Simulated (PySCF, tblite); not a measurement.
# C4H8BCl3Ge: geometry, infrared bands and NMR shifts

What infrared bands and NMR shifts should C4H8BCl3Ge (`Cl[B](Cl)[Ge@H]([Cl])[CH]1CCC1`) show?

Computed with tblite 0.8.0 and PySCF 2.14.0, with density-fitted response routines of our own, on a single molecule in the gas phase. Atoms are numbered from 0 throughout.

**1. The starting structure**

17 atoms, charge 0, multiplicity 1; geometry from: force field or distance geometry start.

Bonds of the start (Å): Cl0–B1 1.82, B1–Cl2 1.87, B1–Ge3 1.99, Ge3–Cl4 2.17, Ge3–C5 1.89, C5–C6 1.52, C6–C7 1.53, C7–C8 1.52, C8–C5 1.51, Ge3–H9 1.58, C5–H10 1.12, C6–H11 1.10, C6–H12 1.10, C7–H13 1.09, C7–H14 1.11, C8–H15 1.10, C8–H16 1.10.

**2. Relaxing the molecule with GFN2-xTB**

What the job is given:

```
{"job": {"kind": "relax", "xc": "GFN2-xTB", "basis": "xTB"}, "charge": 0, "multiplicity": 1}
Cl     2.312900     2.053500     0.046800
B      2.663900     0.360100     0.606900
Cl     4.346800    -0.039000     1.326500
Ge     1.313500    -1.105400     0.547100
Cl     1.908500    -2.519900    -0.989200
C     -0.500100    -0.572500     0.414700
C     -1.019500    -0.136800    -0.950100
C     -2.027200     0.661600    -0.123100
C     -0.875800     0.815800     0.862600
H      1.459300    -1.906700     1.898200
H     -1.202800    -1.302400     0.885000
H     -1.444100    -0.965200    -1.540900
H     -0.387100     0.591300    -1.473600
H     -2.387300     1.580500    -0.596400
H     -2.801700    -0.020500     0.285800
H     -0.186000     1.582100     0.473700
H     -1.180400     0.935600     1.914000
```

Launch:

```
$ OMP_NUM_THREADS=1 python probes_run.py task.json out
```

This one command runs all jobs of the session in turn.

Log:

```text
step      E/eV     max force
  0    -802.84781    2.454
  1    -803.21059    1.782
  2    -803.52365    0.810
  3    -803.56746    0.564
  4    -803.64893    0.422
  5    -803.66743    0.380
  6    -803.69911    0.361
  7    -803.71466    0.346
  8    -803.72936    0.291
  9    -803.74098    0.355
 10    -803.75734    0.432
 11    -803.77664    0.412
 12    -803.79613    0.393
 13    -803.81047    0.281
 14    -803.81878    0.194
 15    -803.82429    0.182
 16    -803.82961    0.180
 17    -803.83520    0.233
 18    -803.84175    0.228
 19    -803.84892    0.235
 20    -803.85554    0.203
 21    -803.86127    0.250
 22    -803.86625    0.201
 23    -803.87079    0.212
 24    -803.87534    0.194
 25    -803.87940    0.150
 26    -803.88270    0.145
 27    -803.88545    0.146
 28    -803.88783    0.139
 29    -803.89010    0.159
 30    -803.89245    0.155
 31    -803.89467    0.128
 32    -803.89657    0.126
 33    -803.89825    0.102
 34    -803.89984    0.099
 35    -803.90149    0.116
 36    -803.90298    0.112
 37    -803.90400    0.073
 38    -803.90463    0.067
 39    -803.90512    0.081
 40    -803.90560    0.078
 41    -803.90648    0.071
 42    -803.90710    0.087
 43    -803.90803    0.068
 44    -803.90857    0.045
 45    -803.90889    0.052
 46    -803.90913    0.054
 47    -803.90950    0.048
 48    -803.91007    0.070
 49    -803.91088    0.079
 50    -803.91177    0.066
 51    -803.91261    0.076
 52    -803.91341    0.076
 53    -803.91432    0.084
 54    -803.91539    0.092
 55    -803.91644    0.082
 56    -803.91733    0.065
 57    -803.91810    0.069
 58    -803.91893    0.072
 59    -803.91986    0.070
 60    -803.92070    0.064
 61    -803.92125    0.049
 62    -803.92159    0.038
 63    -803.92186    0.049
 64    -803.92212    0.051
 65    -803.92232    0.035
 66    -803.92248    0.032
 67    -803.92265    0.033
 68    -803.92295    0.050
 69    -803.92329    0.051
 70    -803.92366    0.046
 71    -803.92395    0.039
 72    -803.92422    0.042
 73    -803.92455    0.051
 74    -803.92504    0.063
 75    -803.92565    0.074
 76    -803.92628    0.061
 77    -803.92685    0.048
 78    -803.92737    0.048
 79    -803.92787    0.055
 80    -803.92843    0.067
 81    -803.92906    0.077
 82    -803.92978    0.074
 83    -803.93034    0.055
 84    -803.93068    0.033
 85    -803.93088    0.036
 86    -803.93114    0.045
 87    -803.93140    0.043
 88    -803.93164    0.041
 89    -803.93182    0.030
 90    -803.93197    0.047
 91    -803.93216    0.037
 92    -803.93240    0.032
 93    -803.93285    0.048
 94    -803.93320    0.050
 95    -803.93393    0.048
 96    -803.93463    0.064
 97    -803.93240    0.207
 98    -803.93554    0.046
 99    -803.93596    0.035
100    -803.93636    0.102
101    -803.93677    0.042
102    -803.93712    0.030
103    -803.93768    0.054
104    -803.93790    0.041
105    -803.93815    0.043
106    -803.93841    0.039
107    -803.93867    0.042
108    -803.93905    0.052
109    -803.93864    0.124
110    -803.93985    0.056
111    -803.94033    0.055
112    -803.94117    0.058
113    -803.94184    0.105
114    -803.94242    0.063
115    -803.94355    0.055
116    -803.94523    0.125
117    -803.94636    0.116
118    -803.94781    0.118
119    -803.94938    0.134
120    -803.95068    0.126
121    -803.95066    0.153
122    -803.95285    0.087
123    -803.95345    0.060
124    -803.95416    0.049
125    -803.95500    0.043
126    -803.95529    0.068
127    -803.95575    0.064
128    -803.95612    0.035
129    -803.95648    0.039
130    -803.95662    0.039
131    -803.95679    0.029
132    -803.95695    0.018
133    -803.95706    0.021
134    -803.95719    0.027
135    -803.95728    0.027
136    -803.95734    0.021
137    -803.95740    0.021
138    -803.95747    0.019
139    -803.95758    0.024
140    -803.95770    0.027
141    -803.95783    0.032
142    -803.95793    0.031
143    -803.95802    0.025
144    -803.95812    0.020
145    -803.95824    0.025
146    -803.95838    0.025
147    -803.95858    0.033
148    -803.95881    0.034
149    -803.95904    0.032
150    -803.95923    0.037
151    -803.95938    0.035
152    -803.95954    0.035
153    -803.95980    0.032
154    -803.96006    0.042
155    -803.96029    0.040
156    -803.96046    0.045
157    -803.96061    0.034
158    -803.96076    0.031
159    -803.96091    0.028
160    -803.96101    0.031
161    -803.96109    0.029
162    -803.96120    0.022
163    -803.96130    0.019
164    -803.96136    0.019
165    -803.96139    0.015
166    -803.96142    0.017
167    -803.96145    0.015
168    -803.96149    0.016
169    -803.96152    0.012
170    -803.96155    0.010
171    -803.96157    0.011
172    -803.96160    0.013
173    -803.96163    0.015
174    -803.96167    0.014
175    -803.96171    0.015
176    -803.96173    0.011
177    -803.96174    0.005
```

The steps of the relaxation: (not every step is listed)

| step | energy from step 0 (eV) | largest force (eV/Å) |
| --- | --- | --- |
| 0 | 0.0000 | 2.4542 |
| 1 | -0.3628 | 1.7821 |
| 2 | -0.6758 | 0.8102 |
| 3 | -0.7197 | 0.5639 |
| 4 | -0.8011 | 0.4217 |
| 5 | -0.8196 | 0.3799 |
| 6 | -0.8513 | 0.3607 |
| 7 | -0.8668 | 0.3455 |
| 8 | -0.8816 | 0.2908 |
| 24 | -1.0275 | 0.1943 |
| 40 | -1.0578 | 0.0777 |
| 56 | -1.0695 | 0.0646 |
| 72 | -1.0764 | 0.0422 |
| 88 | -1.0838 | 0.0410 |
| 104 | -1.0901 | 0.0413 |
| 120 | -1.1029 | 0.1257 |
| 136 | -1.1095 | 0.0208 |
| 152 | -1.1117 | 0.0347 |
| 168 | -1.1137 | 0.0164 |
| 172 | -1.1138 | 0.0128 |
| 173 | -1.1138 | 0.0147 |
| 174 | -1.1139 | 0.0145 |
| 175 | -1.1139 | 0.0151 |
| 176 | -1.1139 | 0.0107 |
| 177 | -1.1139 | 0.0055 |

Close pairs (by a distance rule), those that changed most:

| bond | before (Å) | after (Å) | change (Å) |
| --- | --- | --- | --- |
| B1–Cl2 | 1.873 | 1.704 | -0.170 |
| Cl0–B1 | 1.818 | 1.704 | -0.114 |
| Ge3–C5 | 1.895 | 2.008 | +0.113 |
| B1–Ge3 | 1.994 | 2.064 | +0.071 |
| Ge3–H9 | 1.578 | 1.528 | -0.050 |
| Ge3–Cl4 | 2.171 | 2.126 | -0.045 |
| C5–C8 | 1.506 | 1.538 | +0.031 |
| C5–H10 | 1.117 | 1.090 | -0.027 |

The final coordinates are the input of the step that follows.

**3. Infrared spectrum with GFN2-xTB**

What the job is given:

```
{"job": {"kind": "ir", "xc": "GFN2-xTB", "basis": "xTB"}, "charge": 0, "multiplicity": 1}
Cl     2.569359     1.122418    -1.555291
B      2.385748     0.661887     0.074677
Cl     2.995239     1.677151     1.299504
Ge     1.375836    -1.075449     0.546918
Cl     1.967417    -2.611264    -0.799547
C     -0.621079    -0.905069     0.421376
C     -1.087178    -0.162138    -0.841322
C     -1.282964     1.101000     0.004908
C     -1.181773     0.245722     1.273113
H      1.711124    -1.603280     1.941198
H     -1.086322    -1.877410     0.586495
H     -2.023500    -0.553222    -1.235704
H     -0.368771    -0.087565    -1.658881
H     -0.450157     1.797961    -0.092181
H     -2.215727     1.641720    -0.141216
H     -0.538278     0.629794     2.065141
H     -2.155971     0.009775     1.698751
```

Log:

```text
mode    cm-1     km/mol
  1      15.4      0.13
  2      33.9      0.22
  3      46.8      0.12
  4      63.1      1.16
  5      92.0      2.15
  6     103.8      0.43
  7     152.3      0.15
  8     188.6     10.27
  9     243.1      1.40
 10     263.9      6.32
 11     334.5      4.47
 12     353.5      0.78
 13     368.3     40.10
 14     516.9     10.03
 15     634.6    159.16
 16     637.0    163.27
 17     710.6      2.87
 18     761.3     23.92
 19     767.1     35.65
 20     816.0      0.16
 21     848.5      2.04
 22     990.0      6.57
 23     990.8      1.28
 24    1029.5      7.56
 25    1036.1      0.53
 26    1056.7      2.73
 27    1094.3      2.03
 28    1166.4      0.29
 29    1177.7      4.36
 30    1210.6      3.60
 31    1212.2      9.74
 32    1244.8      0.04
 33    1263.2      0.22
 34    1263.9      0.68
 35    1472.9      0.41
 36    1475.6      3.33
 37    1492.4      3.04
 38    1811.3    410.19
 39    2948.3     39.07
 40    2964.3     10.67
 41    2968.5     31.14
 42    2986.0     55.29
 43    3001.3     46.98
 44    3004.2     41.60
 45    3015.0     79.20
```

The strongest bands and the atoms that carry them (share of the mass-weighted mode):

| cm⁻¹ | km/mol | atoms |
| --- | --- | --- |
| 368 | 40.1 | Cl4 55 %, Ge3 36 % |
| 635 | 159.2 | H9 94 % |
| 637 | 163.3 | H9 84 % |
| 1811 | 410.2 | H9 99 % |
| 2986 | 55.3 | H13 64 %, H15 14 % |
| 3001 | 47.0 | H16 76 % |
| 3004 | 41.6 | H11 69 %, H14 16 % |
| 3015 | 79.2 | H14 66 %, H11 17 % |

**4. Shielding tensors: PBE0/pcSseg-1**

Settings changed since step 3:

```diff
@@ -1,2 +1,2 @@
-{"job": {"kind": "ir", "xc": "GFN2-xTB", "basis": "xTB"}, "charge": 0, "multiplicity": 1}
+{"job": {"kind": "nmr", "xc": "PBE0", "basis": "pcSseg-1"}, "charge": 0, "multiplicity": 1}
 Cl     2.569359     1.122418    -1.555291
```

Method: GIAO PBE0/pcSseg-1 NMR shielding, non-relativistic, gas phase.

Log:

```text
coarse grid: 72040 points
cycle   1  E = -3638.4488112677  dE =  5.013e-01  |g| = 9.607e-01  |ddm| = 3.981e+00
cycle   2  E = -3638.3724849814  dE =  7.633e-02  |g| = 1.103e+00  |ddm| = 1.387e+00
cycle   3  E = -3638.5442735028  dE = -1.718e-01  |g| = 1.269e-01  |ddm| = 9.458e-01
cycle   4  E = -3638.5478445010  dE = -3.571e-03  |g| = 5.238e-02  |ddm| = 1.770e-01
cycle   5  E = -3638.5485131404  dE = -6.686e-04  |g| = 8.587e-03  |ddm| = 5.474e-02
cycle   6  E = -3638.5485309921  dE = -1.785e-05  |g| = 2.001e-03  |ddm| = 1.138e-02
cycle   7  E = -3638.5485319654  dE = -9.733e-07  |g| = 3.967e-04  |ddm| = 2.532e-03
final grid: 147296 points
cycle   8  E = -3638.5485649413  dE = -1.696e-07  |g| = 4.260e-04  |ddm| = 2.878e-03
cycle   9  E = -3638.5485649212  dE =  2.007e-08  |g| = 5.101e-04  |ddm| = 8.656e-04
cycle  10  E = -3638.5485649841  dE = -6.290e-08  |g| = 4.405e-05  |ddm| = 4.875e-04
cycle  11  E = -3638.5485649845  dE = -3.765e-10  |g| = 1.254e-05  |ddm| = 4.988e-05
converged SCF energy = -3638.5485649845

GIAO shielding tensors (ppm)
atom      isotropic    diamagn.    paramagn.     s11        s22        s33       span
  0 Cl     558.804    1147.407    -588.603    165.803    593.175    917.434    751.631
  1 B       27.467     191.702    -164.235    -33.644     21.190     94.856    128.501
  2 Cl     564.132    1146.881    -582.749    183.891    608.797    899.708    715.818
  3 Ge    1382.101    2754.276   -1372.175   1286.801   1354.117   1505.387    218.586
  4 Cl    1027.945    1148.105    -120.160    997.460   1029.615   1056.761     59.301
  5 C      152.627     251.073     -98.446    141.513    153.471    162.899     21.385
  6 C      162.300     248.128     -85.827    150.701    157.783    178.416     27.716
  7 C      165.061     250.095     -85.033    150.969    165.343    178.873     27.904
  8 C      162.943     250.621     -87.677    151.314    158.958    178.558     27.244
  9 H       26.382      28.101      -1.719     19.551     21.942     37.652     18.101
 10 H       29.207      31.777      -2.570     24.376     28.932     34.314      9.938
 11 H       29.119      30.537      -1.418     25.698     26.544     35.116      9.418
 12 H       29.357      30.754      -1.397     24.771     29.798     33.502      8.731
 13 H       29.828      31.031      -1.203     25.806     30.652     33.027      7.220
 14 H       29.666      29.747      -0.081     25.554     26.317     37.127     11.573
 15 H       29.964      30.930      -0.966     25.253     29.288     35.350     10.097
 16 H       29.212      30.440      -1.229     25.687     26.412     35.536      9.849
```

It took 2 min on 1 thread of Arm Neoverse N1, shared host; peak memory 1.1 GiB.

The references, computed at this level on geometries of the same kind, shield at (ppm): 1H TMS 31.72, 13C TMS 186.9, 11B BF3·OEt2 100.1, 73Ge GeMe4 1331, 35Cl HCl 950. Their shielding less the atom's gives the shift. The references are single molecules in the gas phase. Atoms listed in one row are averaged.

| atoms | environment | σ (ppm) | δ (ppm) |
| --- | --- | --- | --- |
| C5 | sp3 CH bonded to Ge | 152.6 | 34.3 |
| C6 | sp3 CH2 in a ring | 162.3 | 24.6 |
| C8 | sp3 CH2 in a ring | 162.9 | 24.0 |
| C7 | sp3 CH2 in a ring | 165.1 | 21.9 |
| H9 | hydrogen on a germanium bonded to C, B, Cl | 26.38 | 5.34 |
| H11 | hydrogen on an sp3 CH2 in a ring | 29.12 | 2.60 |
| H10 | hydrogen on an sp3 CH bonded to Ge | 29.21 | 2.51 |
| H16 | hydrogen on an sp3 CH2 in a ring | 29.21 | 2.51 |
| H12 | hydrogen on an sp3 CH2 in a ring | 29.36 | 2.36 |
| H14 | hydrogen on an sp3 CH2 in a ring | 29.67 | 2.05 |
| H13 | hydrogen on an sp3 CH2 in a ring | 29.83 | 1.89 |
| H15 | hydrogen on an sp3 CH2 in a ring | 29.96 | 1.75 |
| Cl0, Cl2 | chlorine bonded to B | 561 | 388 |
| Cl4 | chlorine bonded to Ge | 1028 | -78 |
| B1 | boron bonded to 2 Cl, Ge | 27.5 | 72.6 |
| Ge3 | germanium bonded to C, B, Cl, H | 1382 | -51 |

Charges from the same density, by scheme (e):

| atoms | Mulliken | IAO | Hirshfeld | ESP fit |
| --- | --- | --- | --- | --- |
| Cl0, Cl2 | -0.13 | 0.01 | -0.03 | -0.07 |
| B1 | 0.22 | -0.12 | 0.08 | 0.19 |
| Ge3 | 0.51 | 0.66 | 0.29 | 0.19 |
| Cl4 | -0.34 | -0.32 | -0.18 | -0.22 |
| C5 | -0.54 | -0.33 | -0.10 | 0.01 |
| C6 | -0.15 | -0.26 | -0.08 | -0.26 |
| C7 | -0.24 | -0.26 | -0.07 | 0.13 |
| C8 | -0.15 | -0.26 | -0.07 | -0.26 |

Mayer bond orders: Cl0–B1 1.19, B1–Cl2 1.19, B1–Ge3 0.89, Ge3–Cl4 0.95, Ge3–C5 0.89, C5–C6 0.97, C6–C7 1.03, C7–C8 1.03, C8–C5 0.98.

Ring of atoms C5, C6, C7, C8: NICS(0) 1.1, NICS(1) -0.1, NICS(1)zz 2.4 ppm (means of both faces).

The fields below are evaluated on a grid from the run's orbitals.

Frontier orbitals at PBE0/pcSseg-1, with the share of their density that lies nearest to each atom:

| orbital | energy (eV) | lies on |
| --- | --- | --- |
| HOMO | -7.76 | C5 21 %; Cl4 19 %; Ge3 13 % |
| LUMO | -2.36 | B1 55 %; Cl0, Cl2 about 13 % each; Ge3 7 % |

ELF in a plane through or near 7 of the atoms.

Values, 10 rows by 14 columns:
```
0.00 0.00 0.00 0.00 0.00 0.00 0.00 0.00 0.00 0.00 0.00 0.00 0.00 0.00
0.00 0.00 0.00 0.01 0.00 0.00 0.00 0.00 0.00 0.00 0.00 0.00 0.00 0.00
0.00 0.01 0.09 0.12 0.05 0.01 0.00 0.60 0.48 0.04 0.14 0.01 0.00 0.00
0.00 0.01 0.09 0.27 0.37 0.19 0.02 0.99 0.98 0.71 1.00 0.91 0.00 0.00
0.00 0.00 0.11 0.24 0.78 0.64 0.04 0.16 0.27 0.24 0.86 0.40 0.00 0.00
0.00 0.00 0.04 0.46 0.77 0.22 0.49 0.46 0.33 0.08 0.01 0.00 0.00 0.00
0.00 0.00 0.03 0.13 0.16 0.63 0.57 0.47 0.60 0.17 0.01 0.00 0.00 0.00
0.00 0.00 0.20 0.54 0.59 0.31 0.09 0.70 1.00 0.81 0.00 0.00 0.00 0.00
0.00 0.00 0.09 0.41 0.55 0.34 0.01 0.02 0.38 0.04 0.00 0.00 0.00 0.00
0.00 0.00 0.00 0.01 0.03 0.01 0.00 0.00 0.00 0.00 0.00 0.00 0.00 0.00
```
The map spans 10.8 Å across and 9.8 Å up, centred on the molecule. Atoms in the plane (x, y in Å): B1 (-2.3, 0.9), Ge3 (-1.5, -1.0), C5 (0.5, -1.0), C7 (1.4, 1.0), H10 (0.9, -2.0), H13 (0.6, 1.8), H14 (2.4, 1.4).

log10 of the density (e/Å³) in the same plane.

Ten even steps from '0' (-4.0) to '9' (1.6):
```
0000000000000000000000000000
0000001100000000000000000000
0001122221100000100000000000
0012333333221222222211000000
0123344444332334433332210000
0123455555433456655554320000
0223456665544567766665421000
0123456776554567787765431000
0123456796654456787665421000
0112455676655556676543310000
0012345667766666665543210000
0012344579986779765432210000
0012345568986778765432100000
0012345666665667765321000000
0012345666555556654320000000
0012345555544444443210000000
0002344454433233332100000000
0000223333322111110000000000
0000012222210000000000000000
0000000000000000000000000000
```
The map spans 10.8 Å across and 9.8 Å up, centred on the molecule. Atoms in the plane (x, y in Å): B1 (-2.3, 0.9), Ge3 (-1.5, -1.0), C5 (0.5, -1.0), C7 (1.4, 1.0), H10 (0.9, -2.0), H13 (0.6, 1.8), H14 (2.4, 1.4).

On the surface of density 0.002 e/bohr³ the electrostatic potential runs from -0.71 V near Cl4 to 1.23 V near B1.

**5. Outcome**

```
                                                                quantity                                               value
                               strongest single infrared mode (GFN2-xTB)                               1811 cm⁻¹, 410 km/mol
                                            zero-point energy (GFN2-xTB)                                       71.2 kcal/mol
                                  13C shifts against TMS (PBE0/pcSseg-1)                          34.3, 24.6, 24.0, 21.9 ppm
                                   1H shifts against TMS (PBE0/pcSseg-1)  5.34, 2.60, 2.51, 2.51, 2.36, 2.05, 1.89, 1.75 ppm
35Cl shifts against HCl (PBE0/pcSseg-1, means over atoms taken as alike)                                        388, -78 ppm
                             11B shifts against BF3·OEt2 (PBE0/pcSseg-1)                                            72.6 ppm
                               73Ge shifts against GeMe4 (PBE0/pcSseg-1)                                             -51 ppm
                                   surface potential, least and greatest                                  -0.71 V and 1.23 V
```

**Reading.** Relaxing lowered the energy by 1.114 eV in 177 steps; the close pair that moved most is B1–Cl2, from 1.873 to 1.704 Å. No mode is imaginary among the 45: a minimum at this level. The strongest single mode, at 1811 cm⁻¹, moves mainly H9. Unscaled tight-binding wavenumbers are off by several per cent, some by more. Its intensities can rank the bands wrongly. At PBE0/pcSseg-1: The largest span, 734 ppm, is at Cl0, Cl2, where the paramagnetic term is -586 ppm. By nearest atom (PBE0/pcSseg-1), the HOMO sits on C5 21 %; Cl4 19 % and the LUMO on B1 55 %; Cl0, Cl2 about 13 % each. Spin-orbit coupling is left out, which matters for shieldings and couplings at and beside the heavy atoms.
